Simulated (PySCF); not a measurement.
# AgH₆S₆ (-3): ligand-field states, part 2 of 2

PySCF 2.14.0. Atoms count from 0.

## Step 6: Ligand-field states: state-averaged CASSCF (axial bond length × 1.1) in water

The job: settings as JSON, then the geometry in Å.

```
{"job": {"kind": "lf", "basis": {"metal": "x2c-TZVPall", "ligand": "x2c-SVPall"}, "nevpt": true, "solvent": "water", "reuse": true}, "charge": -3, "metal": "Ag", "open_shell": "d8"}
Ag     0.000000     0.000000     0.000000
S      0.000000     0.000000     2.739000
H      1.320000     0.000000     2.989000
S      0.000000     0.000000    -2.739000
H     -1.320000     0.000000    -2.989000
S      2.490000     0.000000     0.000000
H      2.740000     1.320000     0.000000
S     -2.490000     0.000000     0.000000
H     -2.740000    -1.320000     0.000000
S      0.000000     2.490000     0.000000
H      0.000000     2.740000     1.320000
S     -0.000000    -2.490000     0.000000
H     -0.000000    -2.740000    -1.320000
```

Level: state-averaged CASSCF of the metal d shell, SC-NEVPT2 on the averaged canonical orbitals, state-interaction spin-orbit coupling.

Standard output:

```text
basis functions 201, electrons 152, active (8e, 5o)
start from the orbitals of the previous structure
stage 1: DIIS on the effective Fock matrix, level shift 0.30
cycle   1  E = -7706.9782382340  dE = -7.707e+03  max|g| = 1.477e+00
cycle   2  E = -7706.9622822270  dE =  1.596e-02  max|g| = 1.670e-01
cycle   3  E = -7707.1672534052  dE = -2.050e-01  max|g| = 8.425e-02
cycle   4  E = -7707.0610725098  dE =  1.062e-01  max|g| = 1.687e-01
cycle   5  E = -7707.1524323696  dE = -9.136e-02  max|g| = 1.045e-01
cycle   6  E = -7707.2678496135  dE = -1.154e-01  max|g| = 1.176e-01
cycle   7  E = -7707.3089317285  dE = -4.108e-02  max|g| = 1.083e-01
cycle   8  E = -7707.3323565751  dE = -2.342e-02  max|g| = 9.195e-02
cycle   9  E = -7707.3523838345  dE = -2.003e-02  max|g| = 5.742e-02
cycle  10  E = -7707.3681199301  dE = -1.574e-02  max|g| = 3.636e-02
...
cycle  63  E = -7707.4097121627  dE = -1.951e-06  max|g| = 1.906e-04
cycle  64  E = -7707.4097130066  dE = -8.440e-07  max|g| = 9.386e-05
cycle  65  E = -7707.4097133392  dE = -3.325e-07  max|g| = 6.230e-05
cycle  66  E = -7707.4097135012  dE = -1.620e-07  max|g| = 4.084e-05
cycle  67  E = -7707.4097136079  dE = -1.068e-07  max|g| = 1.316e-04
cycle  68  E = -7707.4097136781  dE = -7.015e-08  max|g| = 5.753e-05
cycle  69  E = -7707.4097137211  dE = -4.301e-08  max|g| = 2.577e-05
cycle  70  E = -7707.4097137479  dE = -2.678e-08  max|g| = 2.214e-05
cycle  71  E = -7707.4097137619  dE = -1.403e-08  max|g| = 1.855e-05
cycle  72  E = -7707.4097137751  dE = -1.321e-08  max|g| = 1.336e-05
cycle  73  E = -7707.4097137829  dE = -7.819e-09  max|g| = 9.250e-06
converged average energy = -7707.4097137829

 mult deg   label        CASSCF/cm-1   NEVPT2/cm-1
   1   1   1Ag                 0.0           0.0
   3   1   3Ag             -2275.7        1718.2
   1   1   1Ag              4136.1        4363.4
   1   1   1Ag             60108.8       17782.1
   3   1   3Ag              8804.8       18072.3
   1   1   1Ag             14773.1       18351.0
   1   1   1Ag             10505.4       18885.9
   3   1   3Ag              4697.9       19262.5
   3   1   3Ag              6494.6       19323.2
   1   1   1Ag              7297.1       19640.3
   1   1   1Ag              9877.7       20740.1
   3   1   3Ag             14628.4       22173.7
   1   1   1Ag             17155.1       22458.4
   1   1   1Ag             17665.2       22722.7
   3   1   3Ag             16069.3       23765.8
   1   1   1Ag             31801.2       24384.7
   3   1   3Ag             12583.9       24469.8
   1   1   1Ag             27714.8       27168.3
   1   1   1Ag             63617.2       28967.5
   1   1   1Ag             24282.8       29428.3
   1   1   1Ag             29965.4       31411.7
   3   1   3Ag             25623.3       33061.4
   3   1   3Ag             27748.7       33506.1
   3   1   3Ag             20659.4       33698.0
   1   1   1Ag             65676.6       35746.1

spin-orbit levels / cm-1
      0.00  x1  1Ag 1.00
   1716.47  x1  3Ag 1.00
   1716.56  x1  3Ag 1.00
   1716.92  x1  3Ag 1.00
   4361.90  x1  1Ag 1.00
  17767.21  x1  1Ag 0.99
  18021.01  x1  3Ag 0.84 1Ag 0.16
  18079.84  x1  3Ag 1.00
  18083.81  x1  3Ag 1.00
  18388.05  x1  1Ag 0.84 3Ag 0.16
  18889.63  x1  1Ag 0.98
  19249.84  x1  3Ag 0.86 3Ag 0.13
  19254.81  x1  3Ag 0.88 3Ag 0.11
  19261.13  x1  3Ag 0.95 3Ag 0.04
  19323.23  x1  3Ag 0.98
  19334.17  x1  3Ag 0.87 3Ag 0.13
  19335.52  x1  3Ag 0.85 3Ag 0.14
  19645.79  x1  1Ag 0.98
  20747.52  x1  1Ag 0.99
  22175.15  x1  3Ag 0.99
  22179.72  x1  3Ag 0.99
  22180.99  x1  3Ag 1.00
  22461.97  x1  1Ag 0.98
  22703.01  x1  1Ag 0.96
  23767.68  x1  3Ag 0.99
  23775.47  x1  3Ag 1.00
  23823.22  x1  3Ag 0.96
  24389.26  x1  1Ag 0.85 3Ag 0.13
  24467.35  x1  3Ag 1.00
  24468.46  x1  3Ag 0.99
```

It took 60 s on 1 thread of Intel Xeon Platinum 8375C at 2.90GHz, shared host; peak memory 0.61 GiB.

Warnings kept with the result: an active orbital is not mainly the metal shell.

An active orbital is only 8 % metal, under the run's own bar for a metal shell, so levels, ζ, ground spin and magnetism of this run may not be those of the metal's shell and are not read here.

## Step 7: Ligand-field states: state-averaged CASSCF (axial bond length × 1.2) in water

Settings changed since step 6:

```diff
@@ -2,6 +2,6 @@
 Ag     0.000000     0.000000     0.000000
-S      0.000000     0.000000     2.739000
-H      1.320000     0.000000     2.989000
-S      0.000000     0.000000    -2.739000
-H     -1.320000     0.000000    -2.989000
+S      0.000000     0.000000     2.988000
+H      1.320000     0.000000     3.238000
+S      0.000000     0.000000    -2.988000
+H     -1.320000     0.000000    -3.238000
 S      2.490000     0.000000     0.000000
```

With the program's defaults for keys left out, this is: state-averaged CASSCF of the metal d shell, SC-NEVPT2 on the averaged canonical orbitals, state-interaction spin-orbit coupling.

Standard output:

```text
basis functions 201, electrons 152, active (8e, 5o)
start from the orbitals of the previous structure
stage 1: DIIS on the effective Fock matrix, level shift 0.30
cycle   1  E = -7706.5579740443  dE = -7.707e+03  max|g| = 2.044e+00
cycle   2  E = -7706.9272787573  dE = -3.693e-01  max|g| = 2.027e-01
cycle   3  E = -7707.1518541083  dE = -2.246e-01  max|g| = 7.637e-02
cycle   4  E = -7707.1087846860  dE =  4.307e-02  max|g| = 1.584e-01
cycle   5  E = -7707.1570177112  dE = -4.823e-02  max|g| = 1.829e-01
cycle   6  E = -7707.2205911973  dE = -6.357e-02  max|g| = 2.281e-01
cycle   7  E = -7707.2313328980  dE = -1.074e-02  max|g| = 2.904e-01
cycle   8  E = -7707.2343441140  dE = -3.011e-03  max|g| = 3.004e-01
cycle   9  E = -7707.2366877399  dE = -2.344e-03  max|g| = 3.041e-01
cycle  10  E = -7707.2371808409  dE = -4.931e-04  max|g| = 3.006e-01
...
cycle  60  E = -7707.4216370490  dE = -1.222e-06  max|g| = 1.876e-04
cycle  61  E = -7707.4216377515  dE = -7.025e-07  max|g| = 1.005e-04
cycle  62  E = -7707.4216380700  dE = -3.185e-07  max|g| = 9.019e-05
cycle  63  E = -7707.4216382425  dE = -1.725e-07  max|g| = 6.934e-05
cycle  64  E = -7707.4216383608  dE = -1.183e-07  max|g| = 4.783e-05
cycle  65  E = -7707.4216384355  dE = -7.470e-08  max|g| = 3.090e-05
cycle  66  E = -7707.4216384757  dE = -4.018e-08  max|g| = 2.481e-05
cycle  67  E = -7707.4216384959  dE = -2.019e-08  max|g| = 2.915e-05
cycle  68  E = -7707.4216385054  dE = -9.515e-09  max|g| = 1.776e-05
cycle  69  E = -7707.4216385098  dE = -4.408e-09  max|g| = 2.520e-05
cycle  70  E = -7707.4216385125  dE = -2.674e-09  max|g| = 5.456e-06
converged average energy = -7707.4216385125

 mult deg   label        CASSCF/cm-1   NEVPT2/cm-1
   1   1   1Ag                 0.0           0.0
   3   1   3Ag              3904.1        8244.0
   1   1   1Ag              9850.4       10361.3
   3   1   3Ag              5795.1       17512.2
   3   1   3Ag              6977.6       17634.8
   1   1   1Ag              6846.0       18286.8
   1   1   1Ag             12811.2       18390.8
   3   1   3Ag             10945.6       18887.5
   1   1   1Ag             64044.4       20077.7
   1   1   1Ag             32973.2       20398.3
   1   1   1Ag             18391.4       21740.6
   1   1   1Ag             24996.4       26455.5
   1   1   1Ag             27028.2       26733.5
   1   1   1Ag             25291.7       26927.2
   3   1   3Ag             23743.0       27109.6
   1   1   1Ag             62508.3       27650.3
   3   1   3Ag             18697.8       28305.5
   1   1   1Ag             23060.9       28910.1
   3   1   3Ag             22535.9       29383.4
   1   1   1Ag             68184.4       29941.0
   3   1   3Ag             20813.5       30696.3
   1   1   1Ag             36964.8       32569.7
   3   1   3Ag             22531.1       33152.0
   1   1   1Ag             22665.3       33524.9
   3   1   3Ag             32420.1       34328.6

spin-orbit levels / cm-1
      0.00  x1  1Ag 1.00
   8245.38  x1  3Ag 1.00
   8246.09  x1  3Ag 1.00
   8246.44  x1  3Ag 1.00
  10363.49  x1  1Ag 1.00
  17466.26  x1  3Ag 0.75 3Ag 0.24
  17475.14  x1  3Ag 0.79 3Ag 0.21
  17509.28  x1  3Ag 0.99
  17624.42  x1  3Ag 0.98
  17661.21  x1  3Ag 0.75 3Ag 0.24
  17674.16  x1  3Ag 0.79 3Ag 0.21
  18301.17  x1  1Ag 0.97
  18400.76  x1  1Ag 0.99
  18890.85  x1  3Ag 0.98
  18901.68  x1  3Ag 1.00
  18903.93  x1  3Ag 0.99
  20120.02  x1  1Ag 0.98
  20401.54  x1  1Ag 1.00
  21743.24  x1  1Ag 1.00
  26457.82  x1  1Ag 0.99
  26739.54  x1  1Ag 0.98
  26919.17  x1  1Ag 0.92 3Ag 0.08
  27118.50  x1  3Ag 0.99
  27123.46  x1  3Ag 0.98
  27134.28  x1  3Ag 0.92 1Ag 0.07
  27550.84  x1  1Ag 0.87 3Ag 0.12
  28313.78  x1  3Ag 1.00
  28316.83  x1  3Ag 1.00
  28421.25  x1  3Ag 0.85 1Ag 0.12
  28923.97  x1  1Ag 0.97
```

Wall time 58 s (1 thread of Intel Xeon Platinum 8375C at 2.90GHz, shared host); peak memory 0.62 GiB.

Warnings kept with the result: an active orbital is not mainly the metal shell.

An active orbital is only 9 % metal, under the run's own bar for a metal shell, so levels, ζ, ground spin and magnetism of this run may not be those of the metal's shell and are not read here.

## Step 8: Summary of results

This closing draws on all 2 parts.

| quantity | value |
| --- | --- |
| ligand-field states | no level gives a usable value |

Steps 2, 3, 4, 5, 6, 7 are set aside: its active space failed the test for the metal's shell.
